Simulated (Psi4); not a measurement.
# C2H3In (SMILES C#[C][InH2]) at PBE/def2-TZVP (core potential, sweep point 6)

Aim: the vertical ionisation energy of C2H3In at PBE/def2-TZVP (core potential, sweep point 6), from 2 runs. Input form: a Python script.

Program for the calculation: Psi4 1.11.

4 further runs of the same task are left out: 4 set aside as unsound or not needed. Runs told in other sessions of the task aren't counted.

## Step 1: The structure to begin with

C2H3In: 6 atoms, total charge 0, spin state singlet. As SMILES, `C#[C][InH2]`. The coordinates come from a PBE0-D4/def2-TZVP relaxation.

Bond lengths: C1–C2 1.210 Å, C2–In3 2.097 Å, C1–H4 1.067 Å, In3–H5 1.713 Å, In3–H6 1.713 Å. Angles: C1–C2–In3 180.0°, C2–C1–H4 180.0°, C2–In3–H5 117.0°, C2–In3–H6 117.0°, H5–In3–H6 126.0°.

## Step 2: A single-point energy at PBE/def2-TZVP (core potential, sweep point 6)

Input file calc.py:

```python
import psi4

psi4.set_memory('1600 MB')
psi4.set_num_threads(1)
psi4.core.set_output_file('psi4.out', False)

geom = psi4.geometry("""
0 1
C     -0.186600    -1.928000     0.015100
C     -0.070400    -0.723400     0.005900
In     0.131900     1.363900    -0.010600
H     -0.289000    -2.989600     0.023300
H      0.673500     2.081500    -1.468800
H     -0.259400     2.195500     1.435000
symmetry c1
""")

psi4.set_options({
    'basis': 'def2-TZVP',
    'puream': True,
    'scf_type': 'pk',
    'dft_radial_points': 99,
    'dft_spherical_points': 590,
})

E = psi4.energy("pbe", molecule=geom)
print('E =', round(E, 9))
```

Command:

```sh
$ python calc.py
```

psi4.out:

```text
[...]
    !!!  WARNING: ECP capability is in beta. Please check occupations closely.  !!!
[...]
  Running in c1 symmetry.
[...]
  Nuclear repulsion =   91.358346393140707
[...]
  Multiplicity = 1
[...]
  Nalpha       = 18
  Nbeta        = 18
[...]
    Number of basis functions: 130
[...]
   @RKS iter   1:  -267.42842138563634   -7.11524e-01   7.85279e-03 ADIIS/DIIS
[...]
   @RKS iter  10:  -267.97051088714136   -1.26681e-08   2.47657e-07 DIIS
[...]
    Orbital Energies [Eh]
    ---------------------
    Doubly Occupied:
       1A     -9.878929     2A     -9.874380     3A     -4.489487
       4A     -2.938451     5A     -2.925255     6A     -2.924894
       7A     -0.705995     8A     -0.698139     9A     -0.696658
      10A     -0.695767    11A     -0.693003    12A     -0.660347
      13A     -0.482534    14A     -0.407510    15A     -0.293754
      16A     -0.277027    17A     -0.254661    18A     -0.242210
[...]
  @RKS Final Energy:  -267.97051088714136
   => Energetics <=
    Nuclear Repulsion Energy =             91.3583463931407067
    One-Electron Energy =                -620.3093414636978196
    Two-Electron Energy =                 289.4422774351065755
    DFT Exchange-Correlation Energy =     -28.4617932516907821
    Empirical Dispersion Energy =           0.0000000000000000
    VV10 Nonlocal Energy =                  0.0000000000000000
    Total Energy =                       -267.9705108871413586
[...]
 Multipole Moments:
 ------------------------------------------------------------------------------------
     Multipole            Electronic (a.u.)      Nuclear  (a.u.)        Total (a.u.)
 ------------------------------------------------------------------------------------
 L = 1.  Multiply by 2.5417464519 to convert [e a0] to [Debye]
 Dipole X            :          3.2990477           -3.2900290            0.0090187
 Dipole Y            :         34.0866882          -33.9949526            0.0917356
 Dipole Z            :         -0.2663194            0.2657071           -0.0006123
 Magnitude           :                                                    0.0921799
[...]
```

Standard output:

```text
E = -267.970510887
```

Run time: 12 s. Hardware: 1 thread of AMD EPYC 9R45 (Zen 5), shared host; peak memory 0.89 GiB.

## Step 3: The doublet cation at the same level

Input file run.py:

```python
import psi4

psi4.set_memory(1600000000)
psi4.set_num_threads(1)
psi4.core.set_output_file('c2h3in.out', False)

geom = psi4.geometry("""
1 2
C     -0.186600    -1.928000     0.015100
C     -0.070400    -0.723400     0.005900
In     0.131900     1.363900    -0.010600
H     -0.289000    -2.989600     0.023300
H      0.673500     2.081500    -1.468800
H     -0.259400     2.195500     1.435000
units angstrom
symmetry c1
""")

psi4.set_options({
    'reference': 'uks',
    'puream': True,
    'scf_type': 'pk',
    'dft_radial_points': 99,
    'dft_spherical_points': 590,
    'maxiter': 100,
})

result = psi4.energy('pbe/def2-TZVP')
print(f'pbe/def2-TZVP energy: {result:.10f} Eh')
for k, v in sorted(psi4.core.scalar_variables().items()):
    print(f'{k:45s} {v:18.10f}')
```

Command:

```sh
$ python run.py
```

c2h3in.out:

```text
[...]
    !!!  WARNING: ECP capability is in beta. Please check occupations closely.  !!!
[...]
  Running in c1 symmetry.
[...]
  Nuclear repulsion =   91.358346393140707
[...]
  Multiplicity = 2
[...]
  Nalpha       = 18
  Nbeta        = 17
[...]
    Number of basis functions: 130
[...]
   @UKS iter   1:  -267.09633792194580   -3.79440e-01   7.55771e-03 DIIS/ADIIS
[...]
   @UKS iter  13:  -267.61950348304055   -2.38962e-08   5.75428e-07 DIIS
[...]
   @S^2 Observed:                7.555241820E-01
[...]
    Orbital Energies [Eh]
    ---------------------
    Alpha Occupied:
       1A    -10.138557     2A    -10.126168     3A     -4.718232
       4A     -3.164615     5A     -3.156068     6A     -3.153934
       7A     -0.936154     8A     -0.930551     9A     -0.924225
      10A     -0.923567    11A     -0.922055    12A     -0.912376
      13A     -0.707876    14A     -0.635818    15A     -0.525736
      16A     -0.518943    17A     -0.492321    18A     -0.489719
    Alpha Virtual:
      19A     -0.298932    20A     -0.242975    21A     -0.236141
      22A     -0.197677    23A     -0.163578    24A     -0.105106
      25A     -0.103271    26A     -0.101205    27A     -0.081367
[...]
  @UKS Final Energy:  -267.61950348304055
   => Energetics <=
    Nuclear Repulsion Energy =             91.3583463931407067
    One-Electron Energy =                -611.9162286400417088
    Two-Electron Energy =                 281.1181378606883641
    DFT Exchange-Correlation Energy =     -28.1797590968278513
    Empirical Dispersion Energy =           0.0000000000000000
    VV10 Nonlocal Energy =                  0.0000000000000000
    Total Energy =                       -267.6195034830405461
  UHF NO Occupations:
  HONO-2 :   16  A 1.9989881
  HONO-1 :   17  A 1.9986144
[...]
 Multipole Moments:
 ------------------------------------------------------------------------------------
     Multipole            Electronic (a.u.)      Nuclear  (a.u.)        Total (a.u.)
 ------------------------------------------------------------------------------------
 L = 1.  Multiply by 2.5417464519 to convert [e a0] to [Debye]
 Dipole X            :          3.1860113           -3.2900290           -0.1040177
 Dipole Y            :         32.9171073          -33.9949526           -1.0778453
 Dipole Z            :         -0.2574430            0.2657071            0.0082641
 Magnitude           :                                                    1.0828843
[...]
```

On the terminal:

```text
pbe/def2-TZVP energy: -267.6195034830 Eh
CURRENT ENERGY                                   -267.6195034830
CURRENT REFERENCE ENERGY                         -267.6195034830
DD SOLVATION ENERGY                                 0.0000000000
DFT FUNCTIONAL TOTAL ENERGY                      -267.6195034830
DFT TOTAL ENERGY                                 -267.6195034830
DFT VV10 ENERGY                                     0.0000000000
DFT XC ENERGY                                     -28.1797590968
GRID ELECTRONS ALPHA                               18.0000000315
GRID ELECTRONS BETA                                17.0000000203
GRID ELECTRONS TOTAL                               35.0000000518
NUCLEAR REPULSION ENERGY                           91.3583463931
ONE-ELECTRON ENERGY                              -611.9162286400
PCM POLARIZATION ENERGY                             0.0000000000
PE ENERGY                                           0.0000000000
SCF ITERATION ENERGY                             -267.6195034830
SCF ITERATIONS                                     13.0000000000
SCF TOTAL ENERGY                                 -267.6195034830
TWO-ELECTRON ENERGY                               281.1181378607
XC GRID RADIAL POINTS                              99.0000000000
XC GRID SPHERICAL POINTS                          590.0000000000
XC GRID TOTAL POINTS                           336900.0000000000
```

Run time: 21 s. Hardware: 1 thread of AMD EPYC 9R45 (Zen 5), shared host; peak memory 0.89 GiB.

## Step 4: Outcome

Level: PBE/def2-TZVP (core potential, sweep point 6).

```
                                          quantity          value
                      singlet C2H3In: total energy  -267.97051 Eh
                     singlet C2H3In: dipole moment         0.23 D
                       singlet C2H3In: HOMO energy       -6.59 eV
                       singlet C2H3In: LUMO energy       -2.74 eV
                     singlet C2H3In: HOMO–LUMO gap        3.85 eV
                      doublet cation: total energy  -267.61950 Eh
doublet cation: HOMO energy (highest over α and β)      -13.17 eV
 doublet cation: LUMO energy (lowest over α and β)      -12.47 eV
                              doublet cation: ⟨S²⟩          0.756
vertical ionisation energy (to the doublet cation)       9.551 eV
```

What this shows: The vertical ionisation energy comes to 9.55 eV (220 kcal/mol). The negative HOMO energy of the first species, 6.59 eV, lies 2.96 eV below that difference.
